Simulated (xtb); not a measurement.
# GFN2-xTB run of CH5ClNSi (SMILES CN[SiH]Cl)

Wanted: a structure relaxation of CH5ClNSi. 

The calculation is run with xtb 6.7.1 later snapshot.

8 further runs of the same task are left out: 8 set aside as unsound or not needed.

### Step 1. The molecule

The species is CH5ClNSi (9 atoms), meant as a doublet with charge 0. As SMILES, `CN[SiH]Cl`. The shape is that of a GFN2-xTB optimisation. This is one conformer, not always the lowest. The run starts from this shape.

Bond lengths: C1–N2 1.443 Å, N2–Si3 1.727 Å, Si3–Cl4 2.036 Å, C1–H5 1.092 Å, C1–H6 1.087 Å, C1–H7 1.095 Å, N2–H8 1.009 Å, Si3–H9 1.458 Å. Some angles: C1–N2–Si3 125.7°, N2–Si3–Cl4 106.6°, C1–N2–H8 111.7°, Si3–N2–H8 117.0°, N2–C1–H5 109.7°, N2–C1–H6 109.0°, N2–C1–H7 112.5°, N2–Si3–H9 104.9°, Cl4–Si3–H9 110.3°, H5–C1–H6 108.6°.

### Step 2. A structure relaxation at GFN2-xTB

Input file mol.coord:

```
$coord
      0.379702670221      1.357976090417     -1.787208482365  c
      0.988515735792     -0.585815098634      0.026172706826  n
     -0.507467053507     -1.054278204929      2.887558210212  si
     -4.261672561734     -0.487076908622      2.270959473008  cl
      0.761162785738      0.672685808583     -3.696474375119  h
     -1.619400802498      1.809715120509     -1.638997262410  h
      1.469980157824      3.091667528933     -1.486042829883  h
      2.817506062772     -1.111914851730     -0.092086354053  h
     -0.028308097347     -3.692959484527      3.516100016524  h
$end
```

Command:

```bash
$ xtb --gfn 2 -o vtight --chrg 0 -u 1 -P 1 -- mol.coord > mol.out
```

The program printed:

```text
* xtb version 6.7.1
[...]
          :  # basis functions                  33          :
[...]
          :  # electrons                        25          :
[...]
          :  Hamiltonian                  GFN2-xTB          :
[...]
          :  net charge                          0          :
          :  unpaired electrons                  1          :
[...]
   *** convergence criteria satisfied after 15 iterations ***
[...]
   *** GEOMETRY OPTIMIZATION CONVERGED AFTER 8 ITERATIONS ***
[...]
   *** convergence criteria satisfied after 3 iterations ***
[...]
         ::                     SUMMARY                     ::
         :::::::::::::::::::::::::::::::::::::::::::::::::::::
         :: total energy             -13.890894495451 Eh    ::
         :: gradient norm              0.000026699478 Eh/a0 ::
         :: HOMO-LUMO gap              3.329749380841 eV    ::
         ::.................................................::
         :: SCC energy               -14.003026266282 Eh    ::
         :: -> isotropic ES            0.022097585044 Eh    ::
         :: -> anisotropic ES         -0.000283389315 Eh    ::
         :: -> anisotropic XC          0.004914783293 Eh    ::
         :: -> dispersion             -0.005688288510 Eh    ::
         :: repulsion energy           0.112131770831 Eh    ::
         :: add. restraining           0.000000000000 Eh    ::
         :: total charge               0.000000000000 e     ::
         :::::::::::::::::::::::::::::::::::::::::::::::::::::
[...]
        13        1.0000           -0.2916284              -7.9356 (HOMO)
        14                         -0.1692623              -4.6059 (LUMO)
[...]
     #   Z          covCN         q      C6AA      α(0)
     1   6          3.704    -0.023    21.130     6.572
     2   7          2.588    -0.307    27.906     7.845
     3  14          2.568     0.414   179.177    29.369
     4  17          0.804    -0.281   107.992    15.897
     5   1          0.924     0.038     2.482     2.464
     6   1          0.925     0.047     2.355     2.400
     7   1          0.924     0.025     2.659     2.550
     8   1          0.861     0.140     1.469     1.898
     9   1          0.920    -0.054     4.202     3.206
[...]
molecular dipole:
                 x           y           z       tot (Debye)
 q only:        1.062       0.092       0.133
   full:        0.941      -0.041      -0.287       2.502
molecular quadrupole (traceless):
[...]
          | TOTAL ENERGY              -13.890894495451 Eh   |
          | GRADIENT NORM               0.000026699478 Eh/α |
          | HOMO-LUMO GAP               3.329749380841 eV   |
           -------------------------------------------------
[...]
```

Standard error:

```text
normal termination of xtb
```

Run time: 0.058 s. Hardware: 1 thread of Arm Neoverse V1, shared host.

Steps, from the record of the run:

| step | energy from the first frame kept (eV) |
| --- | --- |
| 0 | 0.0000 |
| 1 | 0.0000 |
| 2 | -0.0001 |
| 3 | -0.0001 |
| 4 | -0.0001 |
| 5 | -0.0001 |
| 6 | -0.0001 |
| 7 | -0.0001 |

After the run. Bond lengths: C1–N2 1.443 Å, N2–Si3 1.726 Å, Si3–Cl4 2.036 Å, C1–H5 1.092 Å, C1–H6 1.088 Å, C1–H7 1.096 Å, N2–H8 1.009 Å, Si3–H9 1.457 Å. Some angles: C1–N2–Si3 125.7°, N2–Si3–Cl4 106.6°, C1–N2–H8 111.8°, Si3–N2–H8 116.9°, N2–C1–H5 109.7°, N2–C1–H6 109.0°, N2–C1–H7 112.5°, N2–Si3–H9 104.9°, Cl4–Si3–H9 110.5°, H5–C1–H6 108.6°.

### Step 3. Results

Level: GFN2-xTB.

| quantity | value |
| --- | --- |
| total energy at the end | -13.89089 Eh |
| dipole moment | 2.50 D |
| HOMO energy (partly filled) | -7.94 eV |
| LUMO energy | -4.61 eV |
| dispersion energy | -14.93 kJ/mol |
| mean polarisability (D4 model) | 72.2 bohr³ |

In words: At the final geometry: Bond lengths: C1–N2 1.443 Å, N2–Si3 1.726 Å, Si3–Cl4 2.036 Å, C1–H5 1.092 Å, C1–H6 1.088 Å, C1–H7 1.096 Å, N2–H8 1.009 Å, Si3–H9 1.457 Å. Some angles: C1–N2–Si3 125.7°, N2–Si3–Cl4 106.6°, C1–N2–H8 111.8°, Si3–N2–H8 116.9°, N2–C1–H5 109.7°, N2–C1–H6 109.0°, N2–C1–H7 112.5°, N2–Si3–H9 104.9°, Cl4–Si3–H9 110.5°, H5–C1–H6 108.6°. The optimisation took 8 steps and changed the energy by -0.000 eV.
